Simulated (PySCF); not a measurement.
# CH₅NSSi: core binding energies at several levels of theory, part 3 of 4

PySCF 2.14.0. Atoms count from 0. The steps go on from the part before.

### Step 7. X-ray photoelectron lines: HF, X2C

Job settings and geometry (Å):

```
{"job": {"kind": "xps", "xc": "HF"}, "charge": 0, "multiplicity": 1}
N      2.068488     0.170683    -0.273788
C      1.049741     0.161271     0.489238
Si    -0.648707    -0.571884     0.063888
S     -2.204123     0.889939     0.293238
H      1.857560    -0.292071    -1.168738
H      1.167290     0.643228     1.479288
H     -0.542869    -1.090351    -1.336304
H     -1.026460    -1.666791     1.002961
H     -1.668985     1.755820    -0.596242
```

With the program's defaults for keys left out, this is: delta-SCF UKS HF, pcX-2 on the ionised atom, pcseg-1 elsewhere, spin-free X2C.

The log of the run:

```text
ground state, core basis on atom 0 (N), 120 functions
  cycle   1  E = -783.13757968  |g| = 4.49e-01
  cycle   2  E = -783.19658790  |g| = 2.48e-01
  cycle   3  E = -783.21111042  |g| = 6.56e-02
  cycle   4  E = -783.21286861  |g| = 2.33e-02
  cycle   5  E = -783.21309310  |g| = 6.62e-03
  cycle   6  E = -783.21312762  |g| = 3.12e-03
  cycle   7  E = -783.21313443  |g| = 1.02e-03
  cycle   8  E = -783.21313519  |g| = 2.29e-04
  E(ground) = -783.21313519 Eh
hole in N 1s of atom 0
  cycle   1  E = -767.62344762  |g| = 1.83e+00
  cycle   2  E = -767.99060275  |g| = 1.12e+00
  cycle   3  E = -768.33088257  |g| = 1.31e-01
  cycle   4  E = -768.33881928  |g| = 3.79e-02
  cycle   5  E = -768.34004443  |g| = 2.06e-02
  cycle   6  E = -768.34097720  |g| = 1.06e-02
  cycle   7  E = -768.34131589  |g| = 6.55e-03
  cycle   8  E = -768.34147751  |g| = 3.50e-03
  cycle   9  E = -768.34153408  |g| = 1.27e-03
  cycle  10  E = -768.34154062  |g| = 4.76e-04
  E(ion) = -768.34154062 Eh   <S^2> = 0.8181   hole on atom = 1.000   binding energy = 404.677 eV
ground state, core basis on atom 1 (C), 120 functions
  cycle   1  E = -783.20550251  |g| = 3.16e-02
  cycle   2  E = -783.20562651  |g| = 1.19e-02
  cycle   3  E = -783.20565251  |g| = 5.35e-03
  cycle   4  E = -783.20565895  |g| = 3.77e-04
  E(ground) = -783.20565895 Eh
hole in C 1s of atom 1
  cycle   1  E = -771.91867708  |g| = 1.49e+00
  cycle   2  E = -772.19606945  |g| = 9.19e-01
  cycle   3  E = -772.46830953  |g| = 1.79e-01
  cycle   4  E = -772.48202983  |g| = 5.65e-02
  cycle   5  E = -772.48415878  |g| = 2.62e-02
  cycle   6  E = -772.48616248  |g| = 2.28e-02
  cycle   7  E = -772.48835968  |g| = 2.20e-02
  cycle   8  E = -772.49116866  |g| = 2.08e-02
  cycle   9  E = -772.49639160  |g| = 1.62e-02
  cycle  10  E = -772.49557797  |g| = 1.31e-02
  cycle  11  E = -772.49687923  |g| = 2.27e-03
  cycle  12  E = -772.49689222  |g| = 6.66e-04
  cycle  13  E = -772.49689265  |g| = 1.60e-04
  E(ion) = -772.49689265 Eh   <S^2> = 1.1796   hole on atom = 1.000   binding energy = 291.400 eV
ground state, core basis on atom 2 (Si), 131 functions
  cycle   1  E = -783.27018315  |g| = 7.37e-02
  cycle   2  E = -783.27042275  |g| = 9.04e-03
  cycle   3  E = -783.27043999  |g| = 3.27e-03
  cycle   4  E = -783.27044324  |g| = 1.05e-03
  cycle   5  E = -783.27044370  |g| = 3.77e-04
  E(ground) = -783.27044370 Eh
hole in Si 1s of atom 2
  cycle   1  E = -714.28637669  |g| = 4.32e+00
  cycle   2  E = -715.20224865  |g| = 1.05e+00
  cycle   3  E = -715.33324732  |g| = 1.51e-01
  cycle   4  E = -715.34206696  |g| = 6.20e-02
  cycle   5  E = -715.34390344  |g| = 1.16e-02
  cycle   6  E = -715.34401462  |g| = 4.59e-03
  cycle   7  E = -715.34405490  |g| = 2.10e-03
  cycle   8  E = -715.34406867  |g| = 1.11e-03
  cycle   9  E = -715.34407339  |g| = 7.41e-04
  cycle  10  E = -715.34407584  |g| = 6.21e-04
  cycle  11  E = -715.34407742  |g| = 6.17e-04
  cycle  12  E = -715.34407704  |g| = 6.13e-04
  cycle  13  E = -715.34407041  |g| = 5.40e-04
  cycle  14  E = -715.34406000  |g| = 3.81e-04
  E(ion) = -715.34406000 Eh   <S^2> = 0.7558   hole on atom = 1.000   binding energy = 1848.371 eV
hole in Si 2p of atom 2
  cycle   1  E = -778.99927846  |g| = 1.21e+00
  cycle   2  E = -779.26951714  |g| = 4.50e-01
  cycle   3  E = -779.32245241  |g| = 7.32e-02
  cycle   4  E = -779.32498556  |g| = 3.18e-02
  cycle   5  E = -779.32559067  |g| = 9.39e-03
  cycle   6  E = -779.32572511  |g| = 5.32e-03
  cycle   7  E = -779.32580796  |g| = 2.57e-03
  cycle   8  E = -779.32583398  |g| = 1.24e-03
  cycle   9  E = -779.32584039  |g| = 7.82e-04
  cycle  10  E = -779.32584286  |g| = 6.84e-04
  cycle  11  E = -779.32584448  |g| = 6.83e-04
  cycle  12  E = -779.32584479  |g| = 6.85e-04
  cycle  13  E = -779.32584085  |g| = 6.54e-04
  cycle  14  E = -779.32582970  |g| = 5.37e-04
  cycle  15  E = -779.32582034  |g| = 3.61e-04
  E(ion) = -779.32582034 Eh   <S^2> = 0.7664   hole on atom = 1.002   binding energy = 107.339 eV
  2p3/2 = 107.128 eV   2p1/2 = 107.723 eV
ground state, core basis on atom 3 (S), 131 functions
  cycle   1  E = -783.33622792  |g| = 9.87e-02
  cycle   2  E = -783.33642972  |g| = 8.22e-03
  cycle   3  E = -783.33644021  |g| = 2.03e-03
  cycle   4  E = -783.33644156  |g| = 6.72e-04
  cycle   5  E = -783.33644187  |g| = 2.10e-04
  E(ground) = -783.33644187 Eh
hole in S 1s of atom 3
  cycle   1  E = -691.08229562  |g| = 5.05e+00
  cycle   2  E = -692.12648501  |g| = 1.12e+00
  cycle   3  E = -692.25364991  |g| = 1.13e-01
  cycle   4  E = -692.25676235  |g| = 2.03e-02
  cycle   5  E = -692.25693970  |g| = 6.24e-03
  cycle   6  E = -692.25697484  |g| = 3.53e-03
  cycle   7  E = -692.25698879  |g| = 1.48e-03
  cycle   8  E = -692.25699426  |g| = 7.17e-04
  cycle   9  E = -692.25699560  |g| = 3.40e-04
  E(ion) = -692.25699560 Eh   <S^2> = 0.7538   hole on atom = 1.000   binding energy = 2478.398 eV
hole in S 2p of atom 3
  cycle   1  E = -776.68904097  |g| = 1.49e+00
  cycle   2  E = -777.05657950  |g| = 5.31e-01
  cycle   3  E = -777.10686272  |g| = 2.97e-02
  cycle   4  E = -777.10738812  |g| = 1.39e-02
  cycle   5  E = -777.10750246  |g| = 5.62e-03
  cycle   6  E = -777.10753991  |g| = 2.74e-03
  cycle   7  E = -777.10754916  |g| = 9.11e-04
  cycle   8  E = -777.10755097  |g| = 4.51e-04
  E(ion) = -777.10755097 Eh   <S^2> = 0.7574   hole on atom = 1.001   binding energy = 169.497 eV
  2p3/2 = 169.121 eV   2p1/2 = 170.306 eV
```

It took 12 s on 1 thread of Arm Neoverse V2, shared host; peak memory 0.51 GiB.

The holes in one table. −ε is the ground-state orbital energy:

```
       hole  stands for                  environment  ΔSCF (eV; 2p as the shell's mean)  −ε (eV)   ⟨S²⟩
  N1s on N0          N0               imine nitrogen                             404.68    424.2  0.818
  C1s on C1          C1                   C=N carbon                  291.40 (doubtful)    307.1  1.180
Si1s on Si2         Si2  silicon bonded to C, S, 2 H                            1848.37   1877.1  0.756
Si2p on Si2         Si2  silicon bonded to C, S, 2 H                             107.33    116.2  0.766
  S1s on S3          S3       sulfur bonded to Si, H                            2478.40   2510.4  0.754
  S2p on S3          S3       sulfur bonded to Si, H                             169.52    180.9  0.757
```

Doubtful: the ion did not converge, its hole moved, or its ⟨S²⟩ is well above 0.75.

With the spin-orbit splitting: Si2 2p3/2 107.13, 2p1/2 107.72 eV; S3 2p3/2 169.12, 2p1/2 170.31 eV. The table gives each 2p level as the mean over the whole 2p shell (two parts 2p3/2, one part 2p1/2), which differs a little from the single hole in the log.

### Step 8. Core-electron binding energies: SCAN, X2C

The job, as its differences from that of step 7:

```diff
@@ -1,2 +1,2 @@
-{"job": {"kind": "xps", "xc": "HF"}, "charge": 0, "multiplicity": 1}
+{"job": {"kind": "xps", "basis": "pcX-1"}, "charge": 0, "multiplicity": 1}
 N      2.068488     0.170683    -0.273788
```

Method: delta-SCF UKS SCAN, pcX-1 on the ionised atom, pcseg-1 elsewhere, spin-free X2C.

The log of the run:

```text
ground state, core basis on atom 0 (N), 99 functions
  cycle   1  E = -784.99402231  |g| = 3.72e-01
  cycle   2  E = -784.93027622  |g| = 6.29e-01
  cycle   3  E = -785.02534106  |g| = 1.64e-01
  cycle   4  E = -785.03172895  |g| = 3.45e-02
  cycle   5  E = -785.03205983  |g| = 7.33e-03
  cycle   6  E = -785.03207621  |g| = 3.40e-03
  cycle   7  E = -785.03207955  |g| = 9.24e-04
  cycle   8  E = -785.03208263  |g| = 3.49e-04
  E(ground) = -785.08044307 Eh
hole in N 1s of atom 0
  cycle   1  E = -769.44029935  |g| = 1.84e+00
  cycle   2  E = -767.43855957  |g| = 2.36e+00
  cycle   3  E = -769.66753653  |g| = 8.22e-01
  cycle   4  E = -769.90189964  |g| = 5.95e-01
  cycle   5  E = -770.11525811  |g| = 1.95e-01
  cycle   6  E = -770.14581777  |g| = 5.10e-02
  cycle   7  E = -770.14763492  |g| = 1.63e-02
  cycle   8  E = -770.14782420  |g| = 4.93e-03
  cycle   9  E = -770.14784257  |g| = 2.27e-03
  cycle  10  E = -770.14784854  |g| = 1.17e-03
  cycle  11  E = -770.14784951  |g| = 4.83e-04
  E(ion) = -770.19602956 Eh   <S^2> = 0.7801   hole on atom = 1.000   binding energy = 405.026 eV
ground state, core basis on atom 1 (C), 99 functions
  cycle   1  E = -785.03072190  |g| = 5.45e-02
  cycle   2  E = -785.02741748  |g| = 1.29e-01
  cycle   3  E = -785.03134446  |g| = 9.53e-03
  cycle   4  E = -785.03136253  |g| = 4.85e-03
  cycle   5  E = -785.03137309  |g| = 7.19e-04
  cycle   6  E = -785.03136911  |g| = 1.81e-04
  E(ground) = -785.08107648 Eh
hole in C 1s of atom 1
  cycle   1  E = -773.73711397  |g| = 1.50e+00
  cycle   2  E = -771.34998251  |g| = 2.24e+00
  cycle   3  E = -772.93381825  |g| = 1.42e+00
  cycle   4  E = -774.19572058  |g| = 4.82e-01
  cycle   5  E = -774.23232372  |g| = 3.91e-01
  cycle   6  E = -774.30544632  |g| = 5.30e-02
  cycle   7  E = -774.30701496  |g| = 2.21e-02
  cycle   8  E = -774.30752105  |g| = 1.13e-02
  cycle   9  E = -774.30781643  |g| = 7.30e-03
  cycle  10  E = -774.30807158  |g| = 4.95e-03
  cycle  11  E = -774.30819312  |g| = 2.99e-03
  cycle  12  E = -774.30820373  |g| = 1.47e-03
  cycle  13  E = -774.30821066  |g| = 8.13e-04
  cycle  14  E = -774.30821266  |g| = 4.65e-04
  E(ion) = -774.35706754 Eh   <S^2> = 0.8627   hole on atom = 1.000   binding energy = 291.815 eV
ground state, core basis on atom 2 (Si), 111 functions
  cycle   1  E = -785.12837485  |g| = 1.84e-01
  cycle   2  E = -785.12730038  |g| = 8.19e-02
  cycle   3  E = -785.12495305  |g| = 1.26e-01
  cycle   4  E = -785.12879713  |g| = 1.94e-02
  cycle   5  E = -785.12888979  |g| = 4.71e-03
  cycle   6  E = -785.12889446  |g| = 5.66e-04
  cycle   7  E = -785.12889770  |g| = 1.76e-04
  E(ground) = -785.13690279 Eh
hole in Si 1s of atom 2
  cycle   1  E = -716.16872132  |g| = 4.35e+00
  cycle   2  E = -715.81478832  |g| = 2.32e+00
  cycle   3  E = -716.13421175  |g| = 1.34e+00
  cycle   4  E = -717.04129163  |g| = 6.17e-01
  cycle   5  E = -717.17039319  |g| = 3.24e-01
  cycle   6  E = -717.22627919  |g| = 7.86e-02
  cycle   7  E = -717.23019963  |g| = 3.07e-02
  cycle   8  E = -717.23083778  |g| = 7.86e-03
  cycle   9  E = -717.23087368  |g| = 1.84e-03
  cycle  10  E = -717.23087641  |g| = 5.78e-04
  cycle  11  E = -717.23087661  |g| = 2.02e-04
  E(ion) = -717.24824831 Eh   <S^2> = 0.7525   hole on atom = 1.000   binding energy = 1847.344 eV
hole in Si 2p of atom 2
  cycle   1  E = -780.82409011  |g| = 1.23e+00
  cycle   2  E = -780.34532467  |g| = 1.35e+00
  cycle   3  E = -780.91501915  |g| = 6.54e-01
  cycle   4  E = -781.12425516  |g| = 2.37e-01
  cycle   5  E = -781.14318832  |g| = 1.13e-01
  cycle   6  E = -781.15124047  |g| = 2.42e-02
  cycle   7  E = -781.15163463  |g| = 8.13e-03
  cycle   8  E = -781.15167505  |g| = 2.21e-03
  cycle   9  E = -781.15167574  |g| = 5.38e-04
  cycle  10  E = -781.15167744  |g| = 2.25e-04
  E(ion) = -781.17259173 Eh   <S^2> = 0.7522   hole on atom = 1.002   binding energy = 107.874 eV
  2p3/2 = 107.631 eV   2p1/2 = 108.253 eV
ground state, core basis on atom 3 (S), 111 functions
  cycle   1  E = -785.17750751  |g| = 2.63e-01
  cycle   2  E = -785.17711117  |g| = 5.90e-02
  cycle   3  E = -785.17607592  |g| = 8.60e-02
  cycle   4  E = -785.17819946  |g| = 2.13e-02
  cycle   5  E = -785.17830097  |g| = 7.05e-03
  cycle   6  E = -785.17831239  |g| = 8.40e-04
  cycle   7  E = -785.17831295  |g| = 1.64e-04
  E(ground) = -785.21247673 Eh
hole in S 1s of atom 3
  cycle   1  E = -692.93026048  |g| = 5.07e+00
  cycle   2  E = -691.39320895  |g| = 2.50e+00
  cycle   3  E = -682.75571968  |g| = 3.24e+00
  cycle   4  E = -693.91616631  |g| = 6.57e-01
  cycle   5  E = -693.88918116  |g| = 7.09e-01
  cycle   6  E = -694.12305210  |g| = 1.73e-01
  cycle   7  E = -694.13936107  |g| = 5.02e-02
  cycle   8  E = -694.14083772  |g| = 1.42e-02
  cycle   9  E = -694.14096949  |g| = 2.98e-03
  cycle  10  E = -694.14097504  |g| = 7.99e-04
  cycle  11  E = -694.14097528  |g| = 1.97e-04
  E(ion) = -694.16753019 Eh   <S^2> = 0.7514   hole on atom = 1.000   binding energy = 2477.459 eV
hole in S 2p of atom 3
  cycle   1  E = -778.48753906  |g| = 1.51e+00
  cycle   2  E = -776.67402823  |g| = 1.75e+00
  cycle   3  E = -776.74824416  |g| = 1.70e+00
  cycle   4  E = -778.77052276  |g| = 5.18e-01
  cycle   5  E = -778.83869529  |g| = 3.92e-01
  cycle   6  E = -778.91826068  |g| = 1.00e-01
  cycle   7  E = -778.92334869  |g| = 3.70e-02
  cycle   8  E = -778.92415111  |g| = 5.63e-03
  cycle   9  E = -778.92417031  |g| = 2.39e-03
  cycle  10  E = -778.92417225  |g| = 6.46e-04
  cycle  11  E = -778.92417276  |g| = 2.85e-04
  E(ion) = -778.96547861 Eh   <S^2> = 0.7529   hole on atom = 1.001   binding energy = 169.989 eV
  2p3/2 = 169.761 eV   2p1/2 = 171.003 eV
```

Run time: 13 s. Hardware: 1 thread of Arm Neoverse V2, shared host; peak memory 0.51 GiB.

Binding energies by hole, beside the orbital energy of the ground state; the difference holds orbital relaxation and, for a density functional, its self-interaction error:

```
       hole  stands for                  environment  ΔSCF (eV; 2p as the shell's mean)  −ε (eV)   ⟨S²⟩
  N1s on N0          N0               imine nitrogen                             405.03    386.1  0.780
  C1s on C1          C1                   C=N carbon                  291.82 (doubtful)    274.9  0.863
Si1s on Si2         Si2  silicon bonded to C, S, 2 H                            1847.34   1794.3  0.752
Si2p on Si2         Si2  silicon bonded to C, S, 2 H                             107.84     97.2  0.752
  S1s on S3          S3       sulfur bonded to Si, H                            2477.46   2415.2  0.751
  S2p on S3          S3       sulfur bonded to Si, H                             170.17    158.4  0.753
```

Doubtful: the ion did not converge, its hole moved, or its ⟨S²⟩ is well above 0.75.

With the spin-orbit splitting: Si2 2p3/2 107.63, 2p1/2 108.25 eV; S3 2p3/2 169.76, 2p1/2 171.00 eV. The table gives each 2p level as the mean over the whole 2p shell (two parts 2p3/2, one part 2p1/2), which differs a little from the single hole in the log.

[end of part 3 of 4]
